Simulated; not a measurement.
**CH2NP (SMILES NC#P): wB97X/STO-3G**

What is the electronic atomisation energy of CH2NP at wB97X/STO-3G? 

Program for the calculation: unnamed code.

79 further runs of the same task are left out: 14 that didn't finish, 65 set aside as unsound or not needed.

## 1. The system as given

CH2NP: 5 atoms, total charge 0, spin state singlet. SMILES: `NC#P`. The shape is that of a GFN2-xTB optimisation.

Bond lengths: N1–C2 1.324 Å, C2–P3 1.558 Å, N1–H4 1.010 Å, N1–H5 1.010 Å. Angles: N1–C2–P3 176.6°, C2–N1–H4 117.7°, C2–N1–H5 117.8°, H4–N1–H5 115.1°.

## 2. A single-point energy at wB97X/STO-3G

Contents of in.yaml:

```yaml
crystal:
  periodic: [false, false, false]
  atoms:
    - {symbol: N, position_ang: [-0.249690, 0.478770, -0.377010]}
    - {symbol: C, position_ang: [0.394120, -0.479830, 0.270960]}
    - {symbol: P, position_ang: [1.223400, -1.594860, 0.975620]}
    - {symbol: H, position_ang: [-1.046290, 0.213630, -0.939020]}
    - {symbol: H, position_ang: [-0.321530, 1.382290, 0.069440]}
basis:
  gaussian: {orbitals: STO-3G}
hamiltonian: {xc: {name: wB97X}}
accuracy: high
```

Command:

```bash
$ dft run in.yaml --threads 1 --pin off --max-ram 2610MiB --events-out events.jsonl --progress --plain --runs-dir runs
```

The log of the run:

```text
Warning: RAYON_NUM_THREADS=1 ignored (pool sized by the plan → 1); use --threads N
Functional definition: wB97X
  name "wB97X"
  parameter omega = 0.3/bohr
  parameter cx = 0.157706
  parameter cx1 = 0.726479
  parameter cx2 = 1.04760
  parameter cx3 = -5.70635
  parameter cx4 = 13.2794
  parameter css1 = -4.33879
  parameter css2 = 18.2308
  parameter css3 = -31.7430
  parameter css4 = 17.2901
  parameter cos1 = 2.37031
  parameter cos2 = -11.3995
  parameter cos3 = 6.58405
  parameter cos4 = -3.78132
  exchange = spin_sum(e_x_unif_sr(omega)*poly(b97_u_x, 1 - cx, cx1, cx2, cx3, cx4)) + cx*exact_x_sr(omega)
      + exact_x_lr(omega)
  correlation = spin_sum(e_c_pw_same_spin*poly(b97_u_same, 1, css1, css2, css3, css4))
      + integral(e_c_pw_opposite_spin*poly(b97_u_opposite, 1, cos1, cos2, cos3, cos4))
372 factors; integrals over basis functions are off by at most 1.2e-8 eV
146 factors; integrals over basis functions are off by at most 1.0e-9 eV
mean field evaluation 1: about -11706.8216 eV, gradient 1.1e1 eV
mean field evaluation 2: about -11706.6000 eV, gradient 1.6e1 eV
mean field evaluation 4: about -11707.3215 eV, gradient 4.5e-1 eV
mean field evaluation 8: about -11707.2805 eV, gradient 1.8e-2 eV
mean field evaluation 16: about -11707.2805 eV, gradient 1.9e-7 eV
mean field -11707.28049450 eV, -430.2346226930 hartree, gradient 6.8e-8 eV, S^2 0.000000; 0 other end points of the search recorded, 0 dependent functions left out
reference -11707.28049296 eV, -430.2346226364 hartree; 15, 15 occupied and 6, 6 virtual orbitals, 372 factors
Total energy: -11707.28049296 eV, -430.2346226364 hartree
```

It took 4.5 s on 1 thread of Arm Neoverse V2, shared host; peak memory 0.24 GiB.

## 3. The C atom at the same level

Contents of input.yaml:

```yaml
crystal:
  periodic: [false, false, false]
  atoms:
    - {symbol: C, position_ang: [0.000000, 0.000000, 0.000000]}
basis:
  gaussian:
    orbitals: STO-3G
magnetization:
  spin_polarized: true
  initial_magnetization: 2
accuracy: high
hamiltonian:
  xc: {name: wB97X}
```

Command:

```bash
$ dft run input.yaml --threads 1 --pin off --max-ram 2610MiB --events-out events.jsonl --progress --plain --runs-dir runs
```

The log of the run (excerpt; [...] marks lines left out):

```text
Warning: RAYON_NUM_THREADS=1 ignored (pool sized by the plan → 1); use --threads N
[... 2 set-up lines as earlier in the session ...]
[...]
      + exact_x_lr(omega)
[...]
      + integral(e_c_pw_opposite_spin*poly(b97_u_opposite, 1, cos1, cos2, cos3, cos4))
15 factors; integrals over basis functions are off by at most 9.8e-10 eV
15 factors; integrals over basis functions are off by at most 5.5e-10 eV
[...]
mean field -1016.28760356 eV, -37.3478805664 hartree, gradient 0.0e0 eV, S^2 2.000000; 0 other end points of the search recorded, 0 dependent functions left out
reference -1016.28760323 eV, -37.3478805544 hartree; 4, 2 occupied and 1, 3 virtual orbitals, 15 factors
Total energy: -1016.28760323 eV, -37.3478805544 hartree
```

Run time: 0.52 s. Hardware: 1 thread of Arm Neoverse V2, shared host; peak memory 0.12 GiB.

## 4. The H atom

Contents of molecule.yaml:

```yaml
crystal:
  periodic: [false, false, false]
  atoms:
    - {symbol: H, position_ang: [0.000000, 0.000000, 0.000000]}
basis:
  gaussian:
    orbitals: STO-3G
magnetization:
  spin_polarized: true
  initial_magnetization: 1
accuracy: high
hamiltonian:
  xc: {name: wB97X}
```

Run the same way, it converges to -0.46692 Eh (log not shown).

## 5. The N atom at the same level

Contents of in.yaml:

```yaml
crystal:
  periodic: [false, false, false]
  atoms:
    - {symbol: "N", position_ang: [0.000000, 0.000000, 0.000000]}
basis:
  gaussian: {orbitals: STO-3G}
magnetization: {spin_polarized: true, initial_magnetization: 3}
hamiltonian: {xc: {name: wB97X}}
accuracy: high
```

Run the same way, it converges to -53.89253 Eh (log not shown).

## 6. The P atom at the same level

Contents of input.yaml:

```yaml
crystal:
  periodic: [false, false, false]
  atoms:
    - {symbol: P, position_ang: [0.000000, 0.000000, 0.000000]}
basis:
  gaussian: {orbitals: STO-3G}
magnetization: {spin_polarized: true, initial_magnetization: 3}
hamiltonian: {xc: {name: wB97X}}
accuracy: high
```

Run the same way, it converges to -337.35954 Eh (log not shown).

## 7. Outcome

Level: wB97X/STO-3G.

```
                     quantity          value
       molecule: total energy  -430.23462 Eh
         C atom: total energy   -37.34788 Eh
                 C atom: ⟨S²⟩          2.000
         H atom: total energy    -0.46692 Eh
                 H atom: ⟨S²⟩          0.750
         N atom: total energy   -53.89253 Eh
                 N atom: ⟨S²⟩          3.750
         P atom: total energy  -337.35954 Eh
                 P atom: ⟨S²⟩          3.750
electronic atomisation energy      19.070 eV
```

**Reading.** Taking the molecule apart into free atoms costs 19.07 eV (440 kcal/mol), before zero-point energy and without spin-orbit coupling. In a minimal basis such a difference can be off by several eV, whatever the method.
